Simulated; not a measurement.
# Mo2Rh: the cost of one run

Method: DFT PBE, scalar-relativistic, plane waves, PAW.

### 1 The structure to begin with

The structure is tetragonal, space group P4/mmm (No. 123). The conventional cell has a = 2.991 Å, b = 2.991 Å, c = 6.976 Å, α = 90.00°, β = 90.00°, γ = 90.00°. Mo (site symmetry 4mm) is surrounded by 1 Rh at 1.84 Å. Rh (site symmetry 4/mmm) has 2 Mo at 1.84 Å as nearest neighbours.

Coordinates:

```cif
data_structure
_symmetry_space_group_name_H-M 'P 1'
_symmetry_Int_Tables_number 1
_cell_length_a 2.9905
_cell_length_b 2.9905
_cell_length_c 6.9760
_cell_angle_alpha 90.000
_cell_angle_beta 90.000
_cell_angle_gamma 90.000
_cell_volume 62.39
loop_
_atom_site_label
_atom_site_type_symbol
_atom_site_fract_x
_atom_site_fract_y
_atom_site_fract_z
_atom_site_occupancy
Mo1 Mo 0.50000 0.50000 0.26432 1
Mo2 Mo 0.50000 0.50000 0.73568 1
Rh1 Rh 0.50000 0.50000 0.00000 1
```

Recipe of the guess: species swapped into a database cell of CuI2 (P4/mmm, No. 123), with Rh on the Cu sites and Mo on the I sites. Lengths come from tabulated atomic sizes and are only a guess.

### 2 Probe: one point on a coarse mesh

The input, input.yaml:

```yaml
crystal:
  lattice:
    - [2.99052075, 0.0, 0.0]
    - [0.0, 2.99052075, 0.0]
    - [0.0, 0.0, 6.97597526]
  atoms:
    - { symbol: Mo, position: [0.5, 0.5, 0.26431584] }
    - { symbol: Mo, position: [0.5, 0.5, 0.73568416] }
    - { symbol: Rh, position: [0.5, 0.5, 0.0] }
basis:
  ecutwfc: 420
kpoints:
  mp_grid: { grid: [6, 6, 4] }
hamiltonian:
  xc: pbe
scf:
  occupations: { method: gaussian, width: 0.1 }
  lower_state_search: "off"
output:
  forces: true
  stress: true
  eigenvalues: true
```

On the command line:

```sh
dft run input.yaml --threads 1 --pin off --max-ram 2560MiB --backend cpu --events-out ev --progress --plain --runs-dir out
```

**Question.** How long does this run take on 1 thread of Arm Neoverse V2, shared host, and how much memory does it need?

About 2.1 s, with a peak of 0.33 GiB.
